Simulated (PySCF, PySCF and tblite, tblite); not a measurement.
**C6H8O3: conformers and averaged spectra**

Which conformers does C6H8O3 (`CC(C)=CC(=O)OC=O`) populate, and what do their averaged NMR parameters look like?

Programs: PySCF 2.14.0 with density-fitted response routines of our own, and tblite 0.8.0. All values are computed, except where a source is named. Atoms count from 0 throughout.

## Step 1: The starting structure

17 atoms, charge 0, multiplicity 1; geometry from: MMFF94s geometry.

Bonds of the start (Å): C0–C1 1.51, C0–H10 1.10, C0–H11 1.09, C0–H9 1.08, C1–C2 1.49, C1–C3 1.35, C2–H12 1.11, C2–H13 1.10, C2–H14 1.10, C3–C4 1.49, C3–H15 1.09, C4–O5 1.22, C4–O6 1.35, C7–H16 1.10, C7–O8 1.23, O6–C7 1.36.

## Step 2: GFN2-xTB relaxation, conformer 1

What the job is given:

```
{"job": {"xc": "GFN2-xTB", "basis": "xTB", "kind": "relax"}, "charge": 0, "multiplicity": 1}
C     -1.351300    -1.259000    -0.771200
C     -1.122700     0.102000    -0.167900
C     -2.362100     0.894400     0.085200
C      0.085200     0.610900     0.167000
C      1.404800    -0.048600    -0.049100
O      1.604200    -0.924000    -0.877800
O      2.275400     0.551500     0.790200
C      3.557600     0.108000     0.786500
O      4.075300    -0.785800     0.127200
H     -0.527000    -1.947000    -0.641200
H     -2.224400    -1.738400    -0.294800
H     -1.578500    -1.157000    -1.837000
H     -3.036500     0.372800     0.789000
H     -2.904400     1.049600    -0.862700
H     -2.163000     1.893900     0.508200
H      0.142900     1.585300     0.651400
H      4.117500     0.703500     1.519400
```

On the command line:

```sh
$ OMP_NUM_THREADS=1 python ens_run.py task.json out
```

The driver reads the study from task.json and runs its stages one after another.

The log of the run:

```text
step      E/eV     max force
  0    -791.68302    3.211
  1    -791.79068    4.417
  2    -791.91295    0.775
  3    -791.92567    0.385
  4    -791.93456    0.292
  5    -791.93867    0.279
  6    -791.94295    0.209
  7    -791.94664    0.178
  8    -791.94879    0.122
  9    -791.95011    0.095
 10    -791.95147    0.107
 11    -791.95318    0.158
 12    -791.95462    0.112
 13    -791.95567    0.085
 14    -791.95663    0.082
 15    -791.95769    0.131
 16    -791.95866    0.127
 17    -791.95934    0.070
 18    -791.95981    0.058
 19    -791.96028    0.066
 20    -791.96082    0.080
 21    -791.96139    0.059
 22    -791.96203    0.071
 23    -791.96286    0.080
 24    -791.96399    0.114
 25    -791.96526    0.125
 26    -791.96632    0.089
 27    -791.96707    0.074
 28    -791.96776    0.094
 29    -791.96864    0.103
 30    -791.96962    0.075
 31    -791.97047    0.083
 32    -791.97119    0.065
 33    -791.97181    0.057
 34    -791.97223    0.051
 35    -791.97249    0.040
 36    -791.97270    0.040
 37    -791.97270    0.040
 38    -791.97280    0.040
 39    -791.97302    0.040
 40    -791.97315    0.034
 41    -791.97334    0.046
 42    -791.97364    0.057
 43    -791.97403    0.057
 44    -791.97441    0.079
 45    -791.97470    0.082
 46    -791.97496    0.049
 47    -791.97524    0.041
 48    -791.97552    0.041
 49    -791.97579    0.039
 50    -791.97605    0.039
 51    -791.97627    0.040
 52    -791.97644    0.032
 53    -791.97657    0.033
 54    -791.97670    0.031
 55    -791.97682    0.026
 56    -791.97693    0.024
 57    -791.97703    0.022
 58    -791.97711    0.022
 59    -791.97720    0.029
 60    -791.97729    0.033
 61    -791.97739    0.033
 62    -791.97750    0.032
 63    -791.97762    0.029
 64    -791.97772    0.030
 65    -791.97782    0.032
 66    -791.97792    0.028
 67    -791.97805    0.034
 68    -791.97820    0.029
 69    -791.97833    0.025
 70    -791.97844    0.024
 71    -791.97857    0.036
 72    -791.97876    0.048
 73    -791.97903    0.044
 74    -791.97929    0.041
 75    -791.97950    0.035
 76    -791.97966    0.030
 77    -791.97979    0.032
 78    -791.97990    0.025
 79    -791.97997    0.016
 80    -791.98002    0.015
 81    -791.98005    0.013
 82    -791.98007    0.014
 83    -791.98009    0.011
 84    -791.98011    0.011
 85    -791.98013    0.014
 86    -791.98016    0.012
 87    -791.98018    0.012
 88    -791.98020    0.011
 89    -791.98021    0.009
 90    -791.98023    0.010
 91    -791.98024    0.013
 92    -791.98026    0.011
 93    -791.98027    0.008
 94    -791.98028    0.009
 95    -791.98029    0.011
 96    -791.98031    0.014
 97    -791.98034    0.015
 98    -791.98039    0.016
 99    -791.98044    0.016
100    -791.98050    0.022
101    -791.98055    0.019
102    -791.98060    0.021
103    -791.98065    0.033
104    -791.98069    0.015
105    -791.98073    0.016
106    -791.98076    0.018
107    -791.98080    0.018
108    -791.98085    0.024
109    -791.98091    0.019
110    -791.98099    0.018
111    -791.98104    0.023
112    -791.98109    0.017
113    -791.98114    0.025
114    -791.98119    0.022
115    -791.98125    0.023
116    -791.98133    0.018
117    -791.98142    0.028
118    -791.98150    0.031
119    -791.98159    0.023
120    -791.98170    0.025
121    -791.98181    0.041
122    -791.98194    0.052
123    -791.98214    0.032
124    -791.98244    0.037
125    -791.98262    0.038
126    -791.98291    0.055
127    -791.98314    0.075
128    -791.98341    0.043
129    -791.98371    0.046
130    -791.98417    0.081
131    -791.98459    0.063
132    -791.98487    0.074
133    -791.98473    0.125
134    -791.98524    0.057
135    -791.98540    0.024
136    -791.98555    0.027
137    -791.98568    0.038
138    -791.98574    0.025
139    -791.98580    0.019
140    -791.98587    0.016
141    -791.98594    0.020
142    -791.98601    0.031
143    -791.98609    0.039
144    -791.98620    0.044
145    -791.98635    0.053
146    -791.98654    0.049
147    -791.98678    0.047
148    -791.98696    0.032
149    -791.98627    0.161
150    -791.98717    0.024
151    -791.98727    0.020
152    -791.98705    0.106
153    -791.98745    0.015
154    -791.98752    0.016
155    -791.98758    0.047
156    -791.98765    0.016
157    -791.98768    0.012
158    -791.98775    0.008
159    -791.98776    0.007
160    -791.98777    0.006
161    -791.98777    0.005
162    -791.98777    0.003
```

Gain 0.305 eV; displacement 0.40 Å root mean square.

GFN2-xTB relaxation, conformer 2:

What the job is given:

```
{"job": {"xc": "GFN2-xTB", "basis": "xTB", "kind": "relax"}, "charge": 0, "multiplicity": 1}
C     -0.883300     1.049300    -0.772800
C     -1.032900    -0.132900     0.128400
C     -2.414700    -0.362400     0.664700
C     -0.040100    -0.984200     0.461000
C      1.391900    -0.937800     0.092100
O      2.019300    -1.961800    -0.114600
O      1.824400     0.345200     0.105800
C      3.113900     0.571400    -0.241400
O      3.958800    -0.207700    -0.662200
H     -0.894600     1.976300    -0.182900
H      0.010100     1.020100    -1.385600
H     -1.736900     1.087500    -1.471200
H     -2.490400    -1.221900     1.341000
H     -3.114300    -0.530900    -0.170200
H     -2.763300     0.528000     1.224500
H     -0.261700    -1.871500     1.080400
H      3.307100     1.645400    -0.107000
```

The log of the run:

```text
step      E/eV     max force
  0    -791.59197    3.140
  1    -791.67317    4.350
  2    -791.79123    0.654
  3    -791.80079    0.315
  4    -791.80846    0.283
  5    -791.81211    0.276
  6    -791.81736    0.209
  7    -791.82112    0.192
  8    -791.82302    0.110
  9    -791.82396    0.085
 10    -791.82491    0.090
 11    -791.82594    0.096
 12    -791.82675    0.069
 13    -791.82740    0.063
 14    -791.82807    0.066
 15    -791.82882    0.092
 16    -791.82957    0.079
 17    -791.83021    0.073
 18    -791.83072    0.056
 19    -791.83115    0.058
 20    -791.83151    0.047
 21    -791.83185    0.049
 22    -791.83228    0.061
 23    -791.83289    0.080
 24    -791.83360    0.082
 25    -791.83425    0.062
 26    -791.83475    0.066
 27    -791.83521    0.073
 28    -791.83579    0.081
 29    -791.83642    0.077
 30    -791.83698    0.059
 31    -791.83743    0.050
 32    -791.83785    0.050
 33    -791.83828    0.053
 34    -791.83872    0.051
 35    -791.83918    0.052
 36    -791.83966    0.065
 37    -791.84014    0.067
 38    -791.84053    0.043
 39    -791.84079    0.032
 40    -791.84079    0.032
 41    -791.84090    0.028
 42    -791.84117    0.044
 43    -791.84123    0.054
 44    -791.84134    0.037
 45    -791.84171    0.050
 46    -791.84186    0.053
 47    -791.84222    0.062
 48    -791.84281    0.061
 49    -791.84338    0.079
 50    -791.84392    0.070
 51    -791.84437    0.062
 52    -791.84473    0.062
 53    -791.84507    0.047
 54    -791.84540    0.047
 55    -791.84570    0.041
 56    -791.84599    0.056
 57    -791.84630    0.072
 58    -791.84660    0.064
 59    -791.84687    0.038
 60    -791.84715    0.055
 61    -791.84748    0.058
 62    -791.84783    0.072
 63    -791.84813    0.053
 64    -791.84836    0.031
 65    -791.84858    0.036
 66    -791.84887    0.054
 67    -791.84923    0.058
 68    -791.84962    0.044
 69    -791.85004    0.046
 70    -791.85056    0.073
 71    -791.85133    0.105
 72    -791.85245    0.111
 73    -791.85382    0.112
 74    -791.85519    0.093
 75    -791.85525    0.222
 76    -791.85657    0.123
 77    -791.85749    0.065
 78    -791.85821    0.077
 79    -791.85945    0.133
 80    -791.86050    0.115
 81    -791.86197    0.169
 82    -791.86274    0.102
 83    -791.86330    0.077
 84    -791.86373    0.062
 85    -791.86434    0.041
 86    -791.86466    0.046
 87    -791.86508    0.034
 88    -791.86525    0.039
 89    -791.86539    0.035
 90    -791.86552    0.034
 91    -791.86567    0.027
 92    -791.86584    0.031
 93    -791.86597    0.040
 94    -791.86613    0.044
 95    -791.86629    0.039
 96    -791.86647    0.034
 97    -791.86668    0.037
 98    -791.86690    0.040
 99    -791.86707    0.031
100    -791.86719    0.027
101    -791.86729    0.026
102    -791.86741    0.034
103    -791.86759    0.041
104    -791.86781    0.043
105    -791.86807    0.045
106    -791.86835    0.047
107    -791.86862    0.061
108    -791.86886    0.050
109    -791.86905    0.044
110    -791.86918    0.030
111    -791.86928    0.021
112    -791.86937    0.019
113    -791.86943    0.022
114    -791.86950    0.027
115    -791.86958    0.023
116    -791.86969    0.019
117    -791.86980    0.024
118    -791.86991    0.022
119    -791.87002    0.026
120    -791.87014    0.024
121    -791.87027    0.023
122    -791.87038    0.020
123    -791.87045    0.017
124    -791.87049    0.017
125    -791.87054    0.018
126    -791.87061    0.014
127    -791.87071    0.020
128    -791.87081    0.024
129    -791.87089    0.022
130    -791.87097    0.022
131    -791.87103    0.022
132    -791.87109    0.021
133    -791.87113    0.017
134    -791.87117    0.015
135    -791.87119    0.010
136    -791.87120    0.007
137    -791.87121    0.005
138    -791.87121    0.005
139    -791.87121    0.005
140    -791.87122    0.004
141    -791.87122    0.005
142    -791.87123    0.006
143    -791.87123    0.006
144    -791.87124    0.007
145    -791.87125    0.007
146    -791.87126    0.005
147    -791.87127    0.006
148    -791.87127    0.005
149    -791.87127    0.004
150    -791.87128    0.004
151    -791.87128    0.003
```

Gain 0.279 eV; displacement 0.49 Å root mean square.

## Step 3: Shieldings, conformer 1: wB97X-D/pcSseg-1 in dichloromethane

What the job is given:

```
{"job": {"xc": "wB97X-D", "basis": "pcSseg-1", "solvent": "dichloromethane", "kind": "nmr", "pop": true}, "charge": 0, "multiplicity": 1}
C     -1.331635    -1.184296    -0.856635
C     -1.157256     0.095957    -0.116253
C     -2.402234     0.854810     0.193325
C      0.046829     0.560663     0.262224
C      1.295170    -0.127548    -0.005872
O      1.469538    -1.158966    -0.585531
O      2.353702     0.644846     0.509523
C      3.604158     0.176486     0.636649
O      4.000402    -0.929925     0.478908
H     -0.906402    -2.010172    -0.288594
H     -2.380601    -1.383872    -1.057687
H     -0.780983    -1.153988    -1.795518
H     -3.072142     0.235215     0.788753
H     -2.922862     1.098422    -0.732339
H     -2.193879     1.773215     0.734860
H      0.138186     1.492734     0.798417
H      4.233010     1.028450     0.958241
```

The log of the run:

```text
coarse grid: 14736 points
cycle   1  E = -458.5659231149  dE =  1.857e+00  |g| = 1.206e+00  |ddm| = 3.709e+00
cycle   2  E = -458.3611239228  dE =  2.048e-01  |g| = 1.681e+00  |ddm| = 1.632e+00
cycle   3  E = -458.8391940187  dE = -4.781e-01  |g| = 1.875e-01  |ddm| = 9.917e-01
cycle   4  E = -458.8445335512  dE = -5.340e-03  |g| = 7.481e-02  |ddm| = 1.305e-01
cycle   5  E = -458.8455064107  dE = -9.729e-04  |g| = 1.329e-02  |ddm| = 4.897e-02
cycle   6  E = -458.8455523847  dE = -4.597e-05  |g| = 4.449e-03  |ddm| = 1.573e-02
cycle   7  E = -458.8455599821  dE = -7.597e-06  |g| = 1.307e-03  |ddm| = 6.331e-03
final grid: 143848 points
cycle   8  E = -458.9333003568  dE = -1.914e-04  |g| = 5.406e-03  |ddm| = 4.157e-02
cycle   9  E = -458.9333042120  dE = -3.855e-06  |g| = 4.536e-03  |ddm| = 8.665e-03
cycle  10  E = -458.9333079413  dE = -3.729e-06  |g| = 1.332e-03  |ddm| = 2.938e-03
cycle  11  E = -458.9333082361  dE = -2.947e-07  |g| = 5.377e-04  |ddm| = 1.221e-03
cycle  12  E = -458.9333083089  dE = -7.284e-08  |g| = 1.307e-04  |ddm| = 5.215e-04
cycle  13  E = -458.9333083140  dE = -5.120e-09  |g| = 5.761e-05  |ddm| = 1.580e-04
cycle  14  E = -458.9333083157  dE = -1.682e-09  |g| = 1.776e-05  |ddm| = 1.057e-04
cycle  15  E = -458.9333083159  dE = -1.594e-10  |g| = 9.198e-06  |ddm| = 3.311e-05
converged SCF energy = -458.9333083159

GIAO shielding tensors (ppm)
atom      isotropic    diamagn.    paramagn.     s11        s22        s33       span
  0 C      160.811     248.252     -87.441    146.517    159.296    176.619     30.102
  1 C       -1.215     262.940    -264.156   -126.148    -43.513    166.015    292.164
  2 C      155.924     247.360     -91.436    139.092    143.871    184.810     45.718
  3 C       69.271     257.825    -188.554    -25.230    103.984    129.060    154.290
  4 C       17.453     255.498    -238.044    -92.820     58.019     87.161    179.981
  5 O     -107.195     408.524    -515.719   -397.828   -221.392    297.635    695.463
  6 O       22.806     406.274    -383.468   -196.192    121.103    143.507    339.699
  7 C       22.088     238.776    -216.688    -87.492     72.788     80.968    168.461
  8 O     -114.906     400.610    -515.516   -439.608   -216.985    311.876    751.484
  9 H       29.057      31.421      -2.364     24.815     28.602     33.755      8.940
 10 H       29.789      29.947      -0.158     25.293     29.787     34.287      8.994
 11 H       29.104      31.182      -2.078     24.996     28.535     33.781      8.784
 12 H       29.397      28.620       0.777     25.887     27.820     34.483      8.595
 13 H       29.395      28.468       0.927     25.891     27.801     34.494      8.603
 14 H       29.668      30.260      -0.593     25.367     28.863     34.772      9.405
 15 H       25.836      35.059      -9.223     22.974     24.187     30.347      7.374
 16 H       23.580      23.375       0.205     18.692     23.987     28.063      9.371
```

Run time: 47 s. Hardware: 1 thread of Arm Neoverse V1, shared host; peak memory 0.99 GiB.

In short: HOMO -9.54 eV, LUMO 0.07 eV; dipole 6.03 D.

Orbitals, density, ELF and potential are computed afterwards from the orbital file.

Frontier orbitals at wB97X-D/pcSseg-1, with the share of their density that lies nearest to each atom:

| orbital | energy (eV) | lies on |
| --- | --- | --- |
| HOMO | -9.54 | C3 40 %; C1 23 %; O5 10 % |
| LUMO | 0.07 | C1, C4 about 25 % each; O5 16 %; C3, C7 about 7 % each |

ELF in a plane through or near 12 of the atoms.

Values, 10 rows by 14 columns:
```
0.00 0.00 0.00 0.00 0.00 0.00 0.00 0.00 0.00 0.00 0.00 0.00 0.00 0.00
0.00 0.00 0.00 0.00 0.00 0.00 0.00 0.00 0.00 0.02 0.00 0.00 0.00 0.00
0.00 0.00 0.00 0.00 0.00 0.00 0.57 0.36 0.46 0.99 0.12 0.00 0.00 0.00
0.00 0.00 0.99 0.78 0.44 0.43 0.95 0.97 0.29 0.98 0.21 0.01 0.00 0.00
0.00 0.01 0.88 0.85 0.73 0.73 0.65 0.16 0.61 0.15 0.64 0.04 0.00 0.00
0.00 0.01 0.34 0.79 0.24 0.40 0.46 0.41 0.44 0.13 0.03 0.01 0.00 0.00
0.00 0.03 0.78 0.81 0.06 0.80 0.79 0.07 0.27 0.96 0.88 0.00 0.00 0.00
0.00 0.00 0.12 0.33 0.01 0.79 0.76 0.06 0.56 0.90 0.95 0.00 0.00 0.00
0.00 0.00 0.00 0.00 0.00 0.02 0.01 0.01 0.03 0.02 0.00 0.00 0.00 0.00
0.00 0.00 0.00 0.00 0.00 0.00 0.00 0.00 0.00 0.00 0.00 0.00 0.00 0.00
```
The map spans 13.8 Å across and 9.3 Å up, centred on the molecule. Atoms in the plane (x, y in Å): C0 (1.4, -1.4), C1 (1.2, 0.1), C2 (2.4, 1.0), C3 (-0.1, 0.6), C4 (-1.3, -0.2), O5 (-1.4, -1.4), O6 (-2.4, 0.7), C7 (-3.7, 0.2), H10 (2.5, -1.6), H14 (2.1, 2.0), H15 (-0.2, 1.7), H16 (-4.3, 1.1).

On the surface of density 0.002 e/bohr³ the electrostatic potential runs from -2.57 V near O8 to 1.34 V near H16.

## Step 4: Single-point energy, conformer 1: PBE0/def2-SVP in dichloromethane

Changed since step 3:

```diff
@@ -1,2 +1,2 @@
-{"job": {"xc": "wB97X-D", "basis": "pcSseg-1", "solvent": "dichloromethane", "kind": "nmr", "pop": true}, "charge": 0, "multiplicity": 1}
+{"job": {"xc": "PBE0", "basis": "def2-SVP", "solvent": "dichloromethane", "kind": "sp"}, "charge": 0, "multiplicity": 1}
 C     -1.331635    -1.184296    -0.856635
```

The log of the run:

```text
coarse grid: 14736 points
cycle   1  E = -457.9484505283  dE =  1.531e+00  |g| = 1.113e+00  |ddm| = 4.472e+00
cycle   2  E = -457.3738191641  dE =  5.746e-01  |g| = 2.058e+00  |ddm| = 2.359e+00
cycle   3  E = -458.1743578591  dE = -8.005e-01  |g| = 3.129e-01  |ddm| = 1.689e+00
cycle   4  E = -458.1925028213  dE = -1.814e-02  |g| = 8.808e-02  |ddm| = 2.902e-01
cycle   5  E = -458.1937775132  dE = -1.275e-03  |g| = 2.384e-02  |ddm| = 6.984e-02
cycle   6  E = -458.1939120700  dE = -1.346e-04  |g| = 4.590e-03  |ddm| = 2.631e-02
cycle   7  E = -458.1939165873  dE = -4.517e-06  |g| = 1.716e-03  |ddm| = 5.862e-03
final grid: 143848 points
cycle   8  E = -458.2776551322  dE = -1.626e-05  |g| = 1.475e-02  |ddm| = 4.035e-02
cycle   9  E = -458.2775900648  dE =  6.507e-05  |g| = 2.343e-02  |ddm| = 3.069e-02
cycle  10  E = -458.2776989523  dE = -1.089e-04  |g| = 2.828e-03  |ddm| = 1.920e-02
cycle  11  E = -458.2777004914  dE = -1.539e-06  |g| = 4.405e-04  |ddm| = 2.277e-03
cycle  12  E = -458.2777005285  dE = -3.710e-08  |g| = 1.059e-04  |ddm| = 4.167e-04
cycle  13  E = -458.2777005306  dE = -2.084e-09  |g| = 4.572e-05  |ddm| = 1.131e-04
cycle  14  E = -458.2777005310  dE = -4.300e-10  |g| = 1.087e-05  |ddm| = 4.477e-05
converged SCF energy = -458.2777005310
```

Run time: 11 s. Hardware: 1 thread of Arm Neoverse V1, shared host; peak memory 0.76 GiB.

This run: HOMO -7.63 eV, LUMO -1.57 eV; dipole 5.72 D.

## Step 5: Shieldings, conformer 2: wB97X-D/pcSseg-1 in dichloromethane

What the job is given:

```
{"job": {"xc": "wB97X-D", "basis": "pcSseg-1", "solvent": "dichloromethane", "kind": "nmr", "pop": false}, "charge": 0, "multiplicity": 1}
C     -0.783177     1.151541    -0.519443
C     -1.023590    -0.148108     0.175836
C     -2.459649    -0.491605     0.394595
C     -0.063196    -0.987960     0.594513
C      1.381875    -0.870621     0.484643
O      2.164301    -1.701510     0.843060
O      1.802023     0.363145    -0.037776
C      3.012219     0.530729    -0.593943
O      3.784096    -0.300680    -0.937298
H     -0.212088     1.823521     0.118268
H     -0.202154     1.000512    -1.427211
H     -1.724885     1.627846    -0.780307
H     -2.577177    -1.439043     0.912198
H     -2.974669    -0.546352    -0.564194
H     -2.940495     0.293334     0.977732
H     -0.347129    -1.911672     1.080872
H      3.156696     1.618953    -0.731455
```

The log of the run:

```text
coarse grid: 14736 points
cycle   1  E = -458.5614068274  dE =  1.854e+00  |g| = 1.210e+00  |ddm| = 3.723e+00
cycle   2  E = -458.3497621843  dE =  2.116e-01  |g| = 1.696e+00  |ddm| = 1.720e+00
cycle   3  E = -458.8366788322  dE = -4.869e-01  |g| = 1.904e-01  |ddm| = 1.074e+00
cycle   4  E = -458.8422252542  dE = -5.546e-03  |g| = 7.604e-02  |ddm| = 1.308e-01
cycle   5  E = -458.8432232765  dE = -9.980e-04  |g| = 1.357e-02  |ddm| = 5.035e-02
cycle   6  E = -458.8432716832  dE = -4.841e-05  |g| = 4.741e-03  |ddm| = 1.726e-02
cycle   7  E = -458.8432799627  dE = -8.279e-06  |g| = 1.485e-03  |ddm| = 7.093e-03
final grid: 143848 points
cycle   8  E = -458.9305020462  dE = -2.006e-04  |g| = 4.970e-03  |ddm| = 4.282e-02
cycle   9  E = -458.9305063915  dE = -4.345e-06  |g| = 3.384e-03  |ddm| = 7.992e-03
cycle  10  E = -458.9305087489  dE = -2.357e-06  |g| = 9.926e-04  |ddm| = 2.586e-03
cycle  11  E = -458.9305089173  dE = -1.684e-07  |g| = 5.246e-04  |ddm| = 1.065e-03
cycle  12  E = -458.9305089751  dE = -5.777e-08  |g| = 7.532e-05  |ddm| = 4.610e-04
cycle  13  E = -458.9305089777  dE = -2.572e-09  |g| = 5.356e-05  |ddm| = 1.499e-04
cycle  14  E = -458.9305089786  dE = -9.007e-10  |g| = 1.345e-05  |ddm| = 7.599e-05
converged SCF energy = -458.9305089786

GIAO shielding tensors (ppm)
atom      isotropic    diamagn.    paramagn.     s11        s22        s33       span
  0 C      161.615     249.006     -87.390    150.960    155.929    177.957     26.997
  1 C        5.305     261.588    -256.283   -118.205    -32.230    166.349    284.554
  2 C      154.812     246.841     -92.029    135.268    144.986    184.184     48.916
  3 C       66.485     254.321    -187.836    -20.369     98.016    121.809    142.178
  4 C       17.798     252.031    -234.233    -93.412     58.447     88.358    181.770
  5 O     -108.474     403.269    -511.743   -366.137   -229.596    270.312    636.449
  6 O       20.398     409.226    -388.828   -179.259     93.337    147.117    326.376
  7 C       22.511     243.244    -220.733    -88.304     74.094     81.744    170.049
  8 O     -115.858     398.919    -514.777   -440.221   -217.407    310.055    750.276
  9 H       29.025      31.336      -2.310     24.832     28.526     33.719      8.887
 10 H       29.187      31.897      -2.711     24.924     28.915     33.720      8.796
 11 H       29.940      30.566      -0.625     25.478     29.916     34.426      8.948
 12 H       29.754      29.432       0.322     25.527     28.818     34.917      9.389
 13 H       29.427      28.442       0.985     26.015     27.861     34.404      8.389
 14 H       29.441      28.232       1.209     25.949     27.958     34.415      8.466
 15 H       25.813      33.279      -7.466     22.737     24.691     30.013      7.276
 16 H       23.477      26.050      -2.574     18.620     24.480     27.330      8.710
```

Wall time 37 s (1 thread of Arm Neoverse V1, shared host); peak memory 1.1 GiB.

In short: HOMO -9.53 eV, LUMO 0.07 eV; dipole 7.35 D.

(Continued in part 2 of 3.)
